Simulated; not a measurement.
# Magnesium, beta-Sn type under BLYP: ground state and equation of state

The plan for magnesium in the beta-Sn type structure: relax it, solve it on a dense k-mesh, then scale the cell to 7 volumes from 88 to 112 % of the relaxed one and try a fit of the equation of state. Spin polarisation is left out. The k-meshes are 12×12×8 for the relaxation; 21×21×10 for the dense run; 14×14×7 for the volumes.

Computed with an electronic-structure code (DFT BLYP, plane waves (420 eV) with PAW, scalar-relativistic; PAW files made under PBE, frozen cores solved again for the functional, unless a step says otherwise).

## Step 1: The structure to begin with

It takes space group I4_1/amd (No. 141, tetragonal). Conventional cell: a = 5.633 Å, b = 5.633 Å, c = 3.076 Å, α = 90.00°, β = 90.00°, γ = 90.00°. Mg (site symmetry -4m2) has 6 Mg at 2.92 to 3.08 Å as nearest neighbours.

Coordinates:

```
CELL_PARAMETERS angstrom
-2.81653 2.81653 1.53783
2.81653 -2.81653 1.53783
2.81653 2.81653 -1.53783
ATOMIC_POSITIONS crystal
Mg 0.00000 0.00000 0.00000
Mg 0.75000 0.25000 0.50000
```

## Step 2: Relaxing cell and atoms

The input, input.yaml:

```yaml
crystal:
  lattice:
    - [-2.8165349947, 2.8165349947, 1.5378281071]
    - [2.8165349947, -2.8165349947, 1.5378281071]
    - [2.8165349947, 2.8165349947, -1.5378281071]
  atoms:
    - { symbol: Mg, position: [0.0, 0.0, 0.0] }
    - { symbol: Mg, position: [0.75, 0.25, 0.5] }
hamiltonian:
  xc: blyp
  pseudopotentials:
    kind: paw
    paw:
      Mg: "pseudopotentials/Mg.paw"
basis:
  ecutwfc: 420
  fft_grid_basis: typed
kpoints:
  mp_grid: { grid: [12, 12, 8], shift: [0, 0, 0] }
magnetization:
  spin_polarized: false
scf:
  occupations: { method: fermi_dirac, width: 0.1 }
relax:
  max_steps: 60
  f_tol: 0.01
  cell: {}
output:
  write_density: true
  write_potential: true
  elf: true
  volumetric_format: npy
```

The log of the run:

```text
Warning: crystal.symmetry: narrowed to the stabiliser of the k-point mesh — unitary ops 16 → 4; excluded 12 operations that carry a point of the 12×12×8 mesh (shift [0, 0, 0]) off the mesh (the run samples exactly the mesh kpoints.mp_grid names, as under crystal.symmetry.detect: false, and its converged state has the mesh's symmetry, not the crystal's; ε∞, the Born charges and the force constants of a linear response (`dielectric:` by the response, `phonons.method: dfpt`) are averaged over those of the crystal's operations that the state keeps within a tolerance, where `mesh_tensors`, `unaveraged_element` or `gamma_mean_max_change_ev_ang2` stands beside them; a row that `dielectric.field_direction` solves alone is averaged likewise, with nothing beside; a Γ-centred mesh of equal divisions is mapped onto itself by every operation and keeps the whole group, as does a half-shifted one under kpoints.further_shifts: images)
Warning: RAYON_NUM_THREADS=2 ignored (pool sized by the plan → 2); use --threads N
Engine: dft, x86_64-unknown-linux-gnu
Pseudopotentials: kind: paw
Pseudopotential: Mg, paw, valence charge 10, recommended cutoff 420 eV (normal), <dir>
Functional definition: BLYP
  parameter beta = 0.0042
  parameter a = 0.04918
  parameter b = 0.132
  parameter c = 0.2533
  parameter d = 0.349
  exchange = b88_x(beta = beta)
  correlation = lyp_c(a = a, b = b, c = c, d = d)
Crystal: 2 atoms, lattice volume = 48.798 Å³
Basis set: ecut = 420 eV, 957 PW (Γ), exchange–correlation on 60×60×60 points (8 copies of the dense FFT grid, shifted against one another)
Bands: 14, of which v1, the nominal top of the filled ones, is band 10 counted from 1 (9 counted from 0)
Symmetry: 4 space group operations
k-points: 320 of 1152
Non-local potential: Mg, projectors of the file, l = 0: 3, l = 1: 2, l = 2: 1
PAW form: soft (Blöchl's): semilocal exchange-correlation on the pseudo side does not see the compensation charge
PAW frozen core: Mg, regenerated for the run's functional, and the local potential with it (the file was generated under x = pbe(κ = 0.804, μ = 0.2195149727645171), c = pbe(β = 0.06672455060314922))
PAW one-centre angular grid: Mg, 110 points (default); XC on 64 Gauss nodes
Initial density: superposition of atomic densities (neutral atoms: chi_scale 0, normalization atom), corrected by the library's trained network
Initial wavefunctions: pseudopotential atomic-orbital guess
Functional: x = b88, c = lyp
SCF iter   1: F=—  HF=-3853.066908 eV  |F-HF|=—  |Δ(HF+E_count)|=         —  Δρ=3.74e-3  dr2=9.87e-3  ethr=1.77e-3  ⟨swp⟩=5.1  Hψ=23297  notcnv=0
preconditioner: auto → Kerker (q_TF=auto, 2.351 Å⁻¹)  [metal: Δε(μ)=0.002 eV  Ē_g=6.443 eV  σ=0.100 eV  W_gap=0.01  n_scr=16 (ndim 8)  ℏωp=10.6 eV  f_vac=0.000  D(μ)=0.94/eV (n_scr^D=4)]
SCF iter   2: F=—  HF=-3853.067009 eV  |F-HF|=—  |Δ(HF+E_count)|=   1.01e-4  Δρ=2.82e-3  dr2=5.74e-3  ethr=4.93e-5  ⟨swp⟩=1.0  Hψ=7055  notcnv=0
SCF iter   3: F=—  HF=-3853.068006 eV  |F-HF|=—  |Δ(HF+E_count)|=   9.97e-4  Δρ=9.79e-4  dr2=7.29e-4  ethr=2.87e-5  ⟨swp⟩=1.0  Hψ=4483  notcnv=0
SCF iter   4: F=—  HF=-3853.068063 eV  |F-HF|=—  |Δ(HF+E_count)|=   5.71e-5  Δρ=2.20e-4  dr2=2.45e-5  ethr=3.64e-6  ⟨swp⟩=2.1  Hψ=6829  notcnv=0
SCF iter   5: F=—  HF=-3853.068079 eV  |F-HF|=—  |Δ(HF+E_count)|=   1.61e-5  Δρ=9.76e-5  dr2=1.70e-6  ethr=1.23e-7  ⟨swp⟩=2.0  Hψ=5173  notcnv=0
SCF iter   6: F=-3853.068079 eV  HF=-3853.068079 eV  |F-HF|=1.77e-7  |Δ(HF+E_count)|=   4.17e-7  Δρ=1.32e-5  dr2=9.66e-8  ethr=5.00e-10  ⟨swp⟩=6.0  Hψ=27267  notcnv=0
SCF 1 converged in 6 iterations: F = -3853.068079 eV  dr2 = 9.66e-8
relax step   1: F+E_penalty+E_count = -3853.06807880 eV  Δ(F+E_penalty+E_count) = +0.000e0 eV  max|allowed force component| = 5.178e-5 eV/Å  Δτ_max = 0.0000 Å  P = +2.814 GPa  Ω = 48.798 Å³  (6 SCF iters, dr2 threshold 1.00e-7 eV, accepted)
[... from here on, the SCF cycles and remarks between the steps are left out ...]
relax step   2: F+E_penalty+E_count = -3853.12158544 eV  Δ(F+E_penalty+E_count) = -5.351e-2 eV  max|allowed force component| = 1.729e-4 eV/Å  Δτ_max = 0.0001 Å  P = +0.930 GPa  Ω = 52.334 Å³  energy of the carried Pulay correction = -7.233e-5 eV  (5 SCF iters, dr2 threshold 2.00e-7 eV, accepted)
relax step   3: F+E_penalty+E_count = -3853.13468793 eV  Δ(F+E_penalty+E_count) = -1.310e-2 eV  max|allowed force component| = 1.074e-3 eV/Å  Δτ_max = 0.0003 Å  P = +0.106 GPa  Ω = 54.377 Å³  energy of the carried Pulay correction = -1.116e-4 eV  (5 SCF iters, dr2 threshold 2.00e-7 eV, accepted)
relax step   4: F+E_penalty+E_count = -3853.14812033 eV  Δ(F+E_penalty+E_count) = -1.343e-2 eV  max|allowed force component| = 1.096e-3 eV/Å  Δτ_max = 0.0020 Å  P = -0.322 GPa  Ω = 55.170 Å³  energy of the carried Pulay correction = -1.264e-4 eV  (5 SCF iters, dr2 threshold 2.00e-7 eV, accepted)
relax step   5: F+E_penalty+E_count = -3853.17502107 eV  Δ(F+E_penalty+E_count) = -2.690e-2 eV  max|allowed force component| = 2.750e-3 eV/Å  Δτ_max = 0.0016 Å  P = -0.537 GPa  Ω = 54.677 Å³  energy of the carried Pulay correction = -1.172e-4 eV  (5 SCF iters, dr2 threshold 2.00e-7 eV, accepted)
relax step   6: F+E_penalty+E_count = -3853.22530824 eV  Δ(F+E_penalty+E_count) = -5.029e-2 eV  max|allowed force component| = 3.334e-5 eV/Å  Δτ_max = 0.0010 Å  P = -0.804 GPa  Ω = 53.607 Å³  energy of the carried Pulay correction = -9.682e-5 eV  (5 SCF iters, dr2 threshold 2.00e-7 eV, accepted)
relax step   7: F+E_penalty+E_count = -3853.28161633 eV  Δ(F+E_penalty+E_count) = -5.631e-2 eV  max|allowed force component| = 5.216e-4 eV/Å  Δτ_max = 0.0003 Å  P = -0.910 GPa  Ω = 52.073 Å³  energy of the carried Pulay correction = -6.674e-5 eV  (5 SCF iters, dr2 threshold 2.00e-7 eV, accepted)
relax step   8: F+E_penalty+E_count = -3853.33408248 eV  Δ(F+E_penalty+E_count) = -5.247e-2 eV  max|allowed force component| = 1.598e-3 eV/Å  Δτ_max = 0.0007 Å  P = -0.452 GPa  Ω = 49.775 Å³  energy of the carried Pulay correction = -2.017e-5 eV  (5 SCF iters, dr2 threshold 2.00e-7 eV, accepted)
relax step   9: F+E_penalty+E_count = -3853.38323315 eV  Δ(F+E_penalty+E_count) = -4.915e-2 eV  max|allowed force component| = 5.141e-3 eV/Å  Δτ_max = 0.0020 Å  P = +0.111 GPa  Ω = 47.763 Å³  energy of the carried Pulay correction = +2.223e-5 eV  (5 SCF iters, dr2 threshold 2.00e-7 eV, accepted)
relax step  10: F+E_penalty+E_count = -3853.41199959 eV  Δ(F+E_penalty+E_count) = -2.877e-2 eV  max|allowed force component| = 5.105e-3 eV/Å  Δτ_max = 0.0093 Å  P = +0.574 GPa  Ω = 46.249 Å³  energy of the carried Pulay correction = +5.537e-5 eV  (5 SCF iters, dr2 threshold 2.00e-7 eV, accepted)
relax step  11: F+E_penalty+E_count = -3853.41393477 eV  Δ(F+E_penalty+E_count) = -1.935e-3 eV  max|allowed force component| = 4.964e-4 eV/Å  Δτ_max = 0.0030 Å  P = -0.035 GPa  Ω = 46.787 Å³  energy of the carried Pulay correction = +4.332e-5 eV  (4 SCF iters, dr2 threshold 2.00e-7 eV, accepted)
relax step  12: F+E_penalty+E_count = -3853.41429271 eV  Δ(F+E_penalty+E_count) = -3.579e-4 eV  max|allowed force component| = 6.347e-4 eV/Å  Δτ_max = 0.0021 Å  P = +0.045 GPa  Ω = 46.801 Å³  energy of the carried Pulay correction = +4.274e-5 eV  (4 SCF iters, dr2 threshold 2.00e-7 eV, accepted)
relax step  13: F+E_penalty+E_count = -3853.41460044 eV  Δ(F+E_penalty+E_count) = -3.077e-4 eV  max|allowed force component| = 5.632e-4 eV/Å  Δτ_max = 0.0096 Å  P = +0.034 GPa  Ω = 46.819 Å³  energy of the carried Pulay correction = +4.231e-5 eV  (4 SCF iters, dr2 threshold 6.53e-8 eV, accepted)
relax step  14: F+E_penalty+E_count = -3853.41574828 eV  Δ(F+E_penalty+E_count) = -1.148e-3 eV  max|allowed force component| = 2.499e-2 eV/Å  Δτ_max = 0.0022 Å  P = -0.001 GPa  Ω = 46.873 Å³  energy of the carried Pulay correction = +4.094e-5 eV  (4 SCF iters, dr2 threshold 1.30e-7 eV, accepted)
relax step  15: F+E_penalty+E_count = -3853.42303823 eV  Δ(F+E_penalty+E_count) = -7.290e-3 eV  max|allowed force component| = 3.718e-3 eV/Å  Δτ_max = 0.0785 Å  P = +0.057 GPa  Ω = 46.752 Å³  energy of the carried Pulay correction = +4.338e-5 eV  (5 SCF iters, dr2 threshold 8.96e-8 eV, accepted)
relax step  16: F+E_penalty+E_count = -3853.42872955 eV  Δ(F+E_penalty+E_count) = -5.691e-3 eV  max|allowed force component| = 7.960e-3 eV/Å  Δτ_max = 0.0280 Å  P = -0.042 GPa  Ω = 46.777 Å³  energy of the carried Pulay correction = +4.282e-5 eV  (3 SCF iters, dr2 threshold 2.00e-7 eV, accepted)
relax step  17: F+E_penalty+E_count = -3853.43657701 eV  Δ(F+E_penalty+E_count) = -7.847e-3 eV  max|allowed force component| = 1.179e-4 eV/Å  Δτ_max = 0.0465 Å  P = -0.039 GPa  Ω = 46.617 Å³  energy of the carried Pulay correction = +4.629e-5 eV  (4 SCF iters, dr2 threshold 2.00e-7 eV, accepted)
relax step  18: F+E_penalty+E_count = -3853.44654913 eV  Δ(F+E_penalty+E_count) = -9.972e-3 eV  max|allowed force component| = 2.705e-2 eV/Å  Δτ_max = 0.0123 Å  P = -0.023 GPa  Ω = 46.307 Å³  energy of the carried Pulay correction = +5.318e-5 eV  (4 SCF iters, dr2 threshold 2.00e-7 eV, accepted)
relax step  19: F+E_penalty+E_count = -3853.46141294 eV  Δ(F+E_penalty+E_count) = -1.486e-2 eV  max|allowed force component| = 1.138e-2 eV/Å  Δτ_max = 0.1154 Å  P = -0.140 GPa  Ω = 45.666 Å³  energy of the carried Pulay correction = +6.809e-5 eV  (5 SCF iters, dr2 threshold 2.00e-7 eV, accepted)
relax step  20: F+E_penalty+E_count = -3853.45931071 eV  Δ(F+E_penalty+E_count) = +2.102e-3 eV  max|allowed force component| = 3.809e-2 eV/Å  Δτ_max = 0.0482 Å  P = +0.110 GPa  Ω = 45.414 Å³  energy of the carried Pulay correction = +7.335e-5 eV  (4 SCF iters, dr2 threshold 2.00e-7 eV, rejected (line search))
relax step  21: F+E_penalty+E_count = -3853.46171512 eV  Δ(F+E_penalty+E_count) = -3.022e-4 eV  max|allowed force component| = 2.027e-3 eV/Å  Δτ_max = 0.0156 Å  P = +0.041 GPa  Ω = 45.564 Å³  energy of the carried Pulay correction = +7.038e-5 eV  (6 SCF iters, accepted)
relax step  22: F+E_penalty+E_count = -3853.46173317 eV  Δ(F+E_penalty+E_count) = -1.805e-5 eV  max|allowed force component| = 1.229e-4 eV/Å  Δτ_max = 0.0013 Å  P = -0.002 GPa  Ω = 45.585 Å³  energy of the carried Pulay correction = +6.990e-5 eV  (3 SCF iters, dr2 threshold 3.35e-8 eV, accepted)
relax step  23: F+E_penalty+E_count = -3853.51115564 eV  Δ(F+E_penalty+E_count) = -4.942e-2 eV  max|allowed force component| = 7.307e-4 eV/Å  Δτ_max = 0.0000 Å  P = +1.251 GPa  Ω = 45.585 Å³  stress off target by 3.41e0 GPa  SCF on the basis re-selected at this cell (its energy is not comparable with the rows above)  (6 SCF iters)
relax step  24: F+E_penalty+E_count = -3853.53097747 eV  Δ(F+E_penalty+E_count) = -1.982e-2 eV  max|allowed force component| = 1.509e-3 eV/Å  Δτ_max = 0.0250 Å  P = +0.599 GPa  Ω = 46.227 Å³  energy of the carried Pulay correction = -1.031e-5 eV  (4 SCF iters, dr2 threshold 2.00e-7 eV, accepted)
relax step  25: F+E_penalty+E_count = -3853.53988361 eV  Δ(F+E_penalty+E_count) = -8.906e-3 eV  max|allowed force component| = 3.532e-3 eV/Å  Δτ_max = 0.0134 Å  P = +0.082 GPa  Ω = 46.841 Å³  energy of the carried Pulay correction = -2.019e-5 eV  (3 SCF iters, dr2 threshold 2.00e-7 eV, accepted)
relax step  26: F+E_penalty+E_count = -3853.54116208 eV  Δ(F+E_penalty+E_count) = -1.278e-3 eV  max|allowed force component| = 7.731e-4 eV/Å  Δτ_max = 0.0084 Å  P = +0.014 GPa  Ω = 46.920 Å³  energy of the carried Pulay correction = -1.988e-5 eV  (3 SCF iters, dr2 threshold 2.00e-7 eV, accepted)
relax step  27: F+E_penalty+E_count = -3853.54121418 eV  Δ(F+E_penalty+E_count) = -5.211e-5 eV  max|allowed force component| = 2.377e-4 eV/Å  Δτ_max = 0.0010 Å  P = +0.005 GPa  Ω = 46.934 Å³  energy of the carried Pulay correction = -1.976e-5 eV  (3 SCF iters, dr2 threshold 2.18e-8 eV, accepted)
relax step  28: F+E_penalty+E_count = -3853.54135619 eV  Δ(F+E_penalty+E_count) = -1.420e-4 eV  max|allowed force component| = 2.471e-4 eV/Å  Δτ_max = 0.0000 Å  P = +0.012 GPa  Ω = 46.934 Å³  stress off target by 3.97e-2 GPa  SCF on the basis re-selected at this cell (its energy is not comparable with the rows above)  (4 SCF iters)
basis re-selected at this cell: Δ(F+E_penalty+E_count) = -1.420e-4 eV, ΔP = +0.007 GPa vs the last step (what re-selecting the basis moved, of the pressure what is left beyond the Pulay correction that the steps carried, after the strain that the cell walked since its last selection, with what the two solves' SCF thresholds leave and, on support functions, any second-order correction that the steps lacked; it is no measure of the basis error at this ecutwfc). The dense FFT grid was sized anew with the basis: this SCF ran on 24×24×45 points, the steps before it on 24×24×40, so part of this shift can come from that change (see relax.cell in the input reference). This SCF's stress stands 3.97e-2 GPa from its target on what of the cell is left free (relax.cell.stress_tol is 5.00e-2 GPa) and its largest allowed force component is 2.47e-4 eV/Å (relax.f_tol is 1.00e-2 eV/Å): within both
SCF converged after 4 iterations
Free energy (F): -3853.541356 eV
Harris-Foulkes:  -3853.541356 eV  (|F-HF|=4.34e-10)
Internal energy: -3853.511395 eV  (E = F + TS)
E sigma→0 (E₀):  -3853.526375 eV
Entropy (-TS):   -0.029961 eV (-14.981 meV/atom)
Fermi energy:    5.875522 eV
--- Per-component energies (eV) ---
  E_band       = -716.171649
  E_kinetic    = 149.836351
  E_local      = -3252.665310  (includes V_loc(G=0)·N_el)
  E_nonlocal   = 184.400764
  E_hartree    = 1165.793296
  E_xc         = -55.020172
  E_vxc        = -71.250043  (∫ρ·V_xc dr)
  E_paw        = -593.276443  (= ΣΔE_a)
  E_vpaw       = -58.080004  (= ΣTr[D̂ρ^β])
  E_aug_tail   = -0.000002  (compensation charges beyond the density's cutoff)
  E_ewald      = -1452.584360
  E_core_change = 0.004480  (= ΣΔE_core)
  E_smearing   = -0.029961  (= −TS)
  E_closure    = 0.000000  (closes the sum)
  Σ components = -3853.541356   (vs F -3853.541356, Δ=0.00e0)
--- Forces (eV/Å), atoms counted from 1 ---
  atom   1  Mg     0.00024707    -0.00024707    -0.00000000
  atom   2  Mg    -0.00024707     0.00024707     0.00000000
  max |Σ_I F_I| component: 0.00e0 eV/Å
--- Stress (GPa, compression-positive) ---
        0.019383       0.019545      -0.004104
        0.019545       0.019383      -0.004104
       -0.004104      -0.004104      -0.001532
  P = ⅓ Tr σ = 0.0124 GPa (0.124 kbar)
--- Band table (eV; the first three rows and the last of 320) ---
  k-point 0: bands = ["-70.3561", "-70.3533", "-37.3213", "-37.2953", "-37.2951", "-37.2914", "-37.2906", "-37.2904", "-0.9205", "4.3808", "4.6676", "16.5165", "16.5431", "16.5804"]
  k-point 1: bands = ["-70.3560", "-70.3534", "-37.3201", "-37.2951", "-37.2949", "-37.2926", "-37.2908", "-37.2906", "-0.8329", "3.2668", "5.9317", "16.5785", "16.6052", "16.6510"]
  k-point 2: bands = ["-70.3557", "-70.3537", "-37.3169", "-37.2958", "-37.2946", "-37.2944", "-37.2913", "-37.2911", "-0.5710", "2.1756", "7.4730", "14.8969", "16.7613", "16.7877"]
  k-point 319: bands = ["-70.3531", "-70.3531", "-37.3181", "-37.3181", "-37.2992", "-37.2992", "-37.2979", "-37.2979", "4.8458", "4.8458", "5.4172", "5.4172", "13.7104", "13.7104"]
--- Relaxed structure (26 steps of the walk, 25 accepted, 2 SCFs on fresh bases) ---
  F+E_penalty+E_count = -3853.54135619 eV   max|allowed force component| = 2.471e-4 eV/Å   (the final SCF, on the basis selected at the relaxed cell)
  cell:  # Å, volume = 46.9336 Å³
    - [-2.169919359695843, 1.787122149953172, 1.590290134108602]
    - [1.787122149953172, -2.169919359695843, 1.590290134108602]
    - [4.0049063900875055, 4.0049063900875055, -2.291383924848921]
  atoms:
    - { symbol: Mg, position: [-0.041569106783420615, 0.041569106783420615, 0.0] }
    - { symbol: Mg, position: [0.7915691067834207, 0.20843089321657937, 0.5000000000000002] }
```

Run time: 44 s. Hardware: 2 threads of AMD EPYC 9R45 (Zen 5), shared host; peak memory 0.55 GiB.

Step by step:

```
step  energy change (meV/atom)  largest force (eV/Å)  pressure (GPa)  volume (Å³/atom)  accepted
   1                      0.00                0.0001            2.81            24.399       yes
   2                    -26.75                0.0002            0.93            26.167       yes
   3                    -33.30                0.0011            0.11            27.189       yes
   4                    -40.02                0.0011           -0.32            27.585       yes
   5                    -53.47                0.0027           -0.54            27.339       yes
   6                    -78.61                0.0000           -0.80            26.804       yes
   7                   -106.77                0.0005           -0.91            26.037       yes
   8                   -133.00                0.0016           -0.45            24.888       yes
   9                   -157.58                0.0051            0.11            23.882       yes
  10                   -171.96                0.0051            0.57            23.124       yes
  11                   -172.93                0.0005           -0.03            23.394       yes
  12                   -173.11                0.0006            0.05            23.400       yes
  13                   -173.26                0.0006            0.03            23.409       yes
  14                   -173.83                0.0250            0.00            23.436       yes
  15                   -177.48                0.0037            0.06            23.376       yes
  16                   -180.33                0.0080           -0.04            23.388       yes
  17                   -184.25                0.0001           -0.04            23.308       yes
  18                   -189.24                0.0270           -0.02            23.154       yes
  19                   -196.67                0.0114           -0.14            22.833       yes
  20                   -195.62                0.0381            0.11            22.707        no
  21                   -196.82                0.0020            0.04            22.782       yes
  22                   -196.83                0.0001            0.00            22.793       yes
  23                   -221.54                0.0007            1.25            22.793       yes
  24                   -231.45                0.0015            0.60            23.113       yes
  25                   -235.90                0.0035            0.08            23.420       yes
  26                   -236.54                0.0008            0.01            23.460       yes
  27                   -236.57                0.0002            0.01            23.467       yes
  28                   -236.64                0.0002            0.01            23.467       yes
```

Steps that repeat a cell are solved on a basis chosen anew, so their changes of energy are no gain of the relaxation.

Changes in the cell that was computed:

|  | before | after | change |
| --- | --- | --- | --- |
| a (Å) | 4.270 | 3.230 | -24.4 % |
| b (Å) | 4.270 | 3.230 | -24.4 % |
| c (Å) | 4.270 | 6.110 | +43.1 % |
| α (°) | 97.45 | 105.21 | +8.0 % |
| β (°) | 97.45 | 105.21 | +8.0 % |
| γ (°) | 137.78 | 120.07 | -12.9 % |
| volume (Å³/atom) | 24.399 | 23.467 | -3.8 % |
| shortest distance (Å) | 2.920 | 3.194 | +9.4 % |
| space group (spins left aside) | I4_1/amd | C2/c | changed |

(Continued in part 2 of 2.)
